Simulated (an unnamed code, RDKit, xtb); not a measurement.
# Isomers of C4H8F2OSi, a sample narrowed down, part 2 of 2

A sample of isomers of C4H8F2OSi is drawn. Aim: find which of them has the lowest free energy at 298.15 K, then its properties. The sample is small against all isomers, and the most stable one of this formula need not be in it.

xtb, the unnamed code and PySCF; isolated molecules. The steps go on from the part before.

## Step 10: c466b at MP2/def2-TZVPP

The input, input.yaml:

```yaml
crystal:
  periodic: [false, false, false]
  atoms:
    - {symbol: C, position_ang: [0.191107, 1.861337, -0.441929]}
    - {symbol: C, position_ang: [-0.582699, 1.041568, 0.288364]}
    - {symbol: C, position_ang: [-1.440557, -0.039166, -0.336226]}
    - {symbol: C, position_ang: [-2.867737, -0.035438, 0.215368]}
    - {symbol: F, position_ang: [-0.402240, -0.256511, 2.834073]}
    - {symbol: F, position_ang: [0.859453, 1.972843, 2.492466]}
    - {symbol: O, position_ang: [-2.866165, -0.036414, 1.636449]}
    - {symbol: Si, position_ang: [-0.547431, 1.221118, 2.152586]}
    - {symbol: H, position_ang: [0.834398, 2.613423, 0.024290]}
    - {symbol: H, position_ang: [0.223520, 1.802333, -1.537338]}
    - {symbol: H, position_ang: [-0.984772, -1.024426, -0.116542]}
    - {symbol: H, position_ang: [-1.460794, 0.057689, -1.435499]}
    - {symbol: H, position_ang: [-3.389065, 0.887943, -0.082827]}
    - {symbol: H, position_ang: [-3.446857, -0.886887, -0.187258]}
    - {symbol: H, position_ang: [-2.522350, -0.883044, 1.957737]}
    - {symbol: H, position_ang: [-1.573003, 2.010806, 2.855035]}
basis:
  gaussian: {orbitals: def2-TZVPP}
correlation: {method: mp2, frozen_orbitals: {H: 0, Si: 5, F: 1, C: 1, O: 1}}
```

On the command line:

```console
$ dft run input.yaml --threads 4 --pin off --max-ram 7830MiB --events-out events.jsonl --progress --plain --runs-dir runs
```

Standard output:

```text
Warning: RAYON_NUM_THREADS=4 ignored (pool sized by the plan → 4); use --threads N
Functional definition: HF
  name "HF"
  exchange = exact_x
  correlation = 0
2249 factors; integrals over basis functions are off by at most 9.8e-4 eV
mean field evaluation 1: about -19561.9297 eV, gradient 5.2e1 eV
mean field evaluation 2: about -19562.3244 eV, gradient 5.2e1 eV
mean field evaluation 4: about -19568.0771 eV, gradient 5.1e0 eV
mean field evaluation 8: about -19568.1717 eV, gradient 2.9e-1 eV
mean field -19568.17200094 eV, -719.1170572512 hartree, gradient 4.0e-6 eV, S^2 0.000000; 0 other end points of the search recorded, 0 dependent functions left out
12 core orbitals not correlated: weight in the atoms' cores, before any rotation towards them, 1.000 or more for the frozen orbitals, at most 0.000 for the correlated occupied ones
reference -19568.17200094 eV, -719.1170572512 hartree; 24, 24 occupied and 335, 335 virtual orbitals, 2249 factors
second order -41.47558750 eV of doubles, -0.00000000 eV of singles
Total energy: -19609.64758844 eV, -720.6412569786 hartree
```

It took 11 s on 4 threads of Arm Neoverse V2, shared host; peak memory 1.5 GiB.

## Step 11: c798a at CCSD(T)/def2-SVP

The input, input.yaml:

```yaml
crystal:
  periodic: [false, false, false]
  atoms:
    - {symbol: C, position_ang: [-0.724990, 2.345784, -0.170526]}
    - {symbol: C, position_ang: [-0.460141, 0.972850, -0.762259]}
    - {symbol: C, position_ang: [-1.701264, 0.047438, -0.691202]}
    - {symbol: C, position_ang: [0.720684, 0.234948, -0.087606]}
    - {symbol: F, position_ang: [-1.026321, 2.250405, 1.157100]}
    - {symbol: F, position_ang: [-1.796585, 2.922113, -0.787014]}
    - {symbol: O, position_ang: [-1.286523, -1.292828, -0.923090]}
    - {symbol: Si, position_ang: [0.324264, -1.572613, -0.515611]}
    - {symbol: H, position_ang: [0.136156, 3.030501, -0.270719]}
    - {symbol: H, position_ang: [-0.217893, 1.137680, -1.826846]}
    - {symbol: H, position_ang: [-2.176330, 0.134916, 0.303400]}
    - {symbol: H, position_ang: [-2.450071, 0.327524, -1.447390]}
    - {symbol: H, position_ang: [0.464115, -2.510648, 0.633775]}
    - {symbol: H, position_ang: [1.073485, -2.124568, -1.679569]}
    - {symbol: H, position_ang: [1.699974, 0.600447, -0.432280]}
    - {symbol: H, position_ang: [0.675822, 0.371427, 1.005949]}
basis:
  gaussian: {orbitals: def2-SVP}
correlation: {method: ccsd_t, frozen_orbitals: {H: 0, Si: 5, F: 1, C: 1, O: 1}}
```

On the command line:

```console
$ dft run input.yaml --threads 4 --pin off --max-ram 7830MiB --events-out events.jsonl --progress --plain --runs-dir runs
```

Standard output, cut to the lines that bear on the results:

```text
Warning: RAYON_NUM_THREADS=4 ignored (pool sized by the plan → 4); use --threads N
[... 2 set-up lines as earlier in the session ...]
[...]
1550 factors; integrals over basis functions are off by at most 1.3e-3 eV
[...]
mean field -19549.04885045 eV, -718.4142944327 hartree, gradient 1.4e-6 eV, S^2 0.000000; 0 other end points of the search recorded, 0 dependent functions left out
12 core orbitals not correlated: weight in the atoms' cores, before any rotation towards them, 1.000 or more for the frozen orbitals, at most 0.000 for the correlated occupied ones
reference -19549.04885045 eV, -718.4142944327 hartree; 24, 24 occupied and 120, 120 virtual orbitals, 1550 factors
second order -32.45707008 eV of doubles, -0.00000000 eV of singles
cycle   1  -33.21763307 eV  change   -7.6e-1 eV  update   1.2e-1
[...]
cycle   9  -34.19357524 eV  change   -9.1e-6 eV  update   2.1e-5
perturbative correction -0.90624161 eV, -0.0333037649 hartree
Total energy: -19584.14866730 eV, -719.7041889104 hartree
```

Wall time 50 s (4 threads of Arm Neoverse V2, shared host); peak memory 1.7 GiB.

For c466b the log finds that unrestricted Hartree-Fock orbitals lie lower, a sign to watch the closed-shell reference there.

## Step 12: Free energies and the winner

Energies in kcal/mol from c466b; G adds the thermal terms to the CCSD(T)/def2-SVP + MP2/def2-TZVPP - MP2/def2-SVP energy. The columns left of the relaxed level are at the tight-binding geometries.

```csv
label,SMILES,spin,GFN2-xTB,HF/STO-3G,r2SCAN-D4/def2-SVP,B3LYP/def2-SVP,HF/def2-SVP,MP2/def2-SVP,CCSD(T)/def2-SVP + MP2/def2-TZVPP - MP2/def2-SVP,G,share at equilibrium,T1
c466b,C=C(CCO)[SiH](F)F,singlet,0.0,0.0,0.0,0.0,0.0,0.0,0.0,0.0,100.0 %,0.011
c798a,FC(F)[C@@H]1CO[SiH2]C1,singlet,23.5,-30.5,42.8,44.1,45.8,48.7,52.9,53.1,< 0.1 %,0.011
c663a,FC(F)[C@@H]1CCO[SiH2]1,singlet,22.3,-28.9,43.4,44.3,46.3,49.3,53.8,54.0,< 0.1 %,0.011
```

Lowest found: c466b, `C=C(CCO)[SiH](F)F`, a singlet. Bond lengths: C1–C2 1.343 Å, C2–C3 1.515 Å, C3–C4 1.530 Å, C4–O7 1.421 Å, C2–Si8 1.873 Å, F5–Si8 1.634 Å, F6–Si8 1.631 Å, C1–H9 1.094 Å, C1–H10 1.097 Å, C3–H11 1.108 Å, C3–H12 1.104 Å, C4–H13 1.102 Å, C4–H14 1.106 Å, O7–H15 0.969 Å, Si8–H16 1.473 Å. Some angles: C1–C2–C3 122.5°, C1–C2–Si8 118.1°, C3–C2–Si8 119.3°, C2–C3–C4 112.2°, C3–C4–O7 111.1°, C2–Si8–F5 109.3°, C2–Si8–F6 105.5°, F5–Si8–F6 104.7°, C2–C1–H9 121.8°, C2–C1–H10 121.8°.

```xyz
16

C     0.1911    1.8613   -0.4419
C    -0.5827    1.0416    0.2884
C    -1.4406   -0.0392   -0.3362
C    -2.8677   -0.0354    0.2154
F    -0.4022   -0.2565    2.8341
F     0.8595    1.9728    2.4925
O    -2.8662   -0.0364    1.6364
Si   -0.5474    1.2211    2.1526
H     0.8344    2.6134    0.0243
H     0.2235    1.8023   -1.5373
H    -0.9848   -1.0244   -0.1165
H    -1.4608    0.0577   -1.4355
H    -3.3891    0.8879   -0.0828
H    -3.4469   -0.8869   -0.1873
H    -2.5223   -0.8830    1.9577
H    -1.5730    2.0108    2.8550
```

## Step 13: Summary of results

The summary covers parts 1 to 2.

| quantity | value |
| --- | --- |
| lowest structure found | C=C(CCO)[SiH](F)F, singlet |
| next finalist | FC(F)[C@@H]1CO[SiH2]C1, singlet, 53.1 kcal/mol higher in G |
| share at equilibrium, among the finalists | 100.0 % |
| funnel | 48 starts, 46 minima at GFN2-xTB, 10 screening runs, 3 relaxed, 3 ranked |

In words: The lowest structure found is `C=C(CCO)[SiH](F)F`. The margin of 53.1 kcal/mol over the next finalist is beyond the usual error of the last level; it says nothing of structures that weren't ranked. GFN2-xTB, r2SCAN-D4/def2-SVP, B3LYP/def2-SVP, HF/def2-SVP and MP2/def2-SVP already put its bonding pattern lowest among the structures in one piece; HF/STO-3G favours the singlet FC(F)[C@@H]1CO[SiH2]C1. 5 minima inside the window were never screened. Lowest found is not proven lowest: the search is finite, and each finalist counts with one conformer. Only 14 drawn patterns were tried, so whole families of isomers are missing, and the result ranks this sample alone. The lowest isomer need not be the one that is made and kept in a bottle, which depends on barriers.
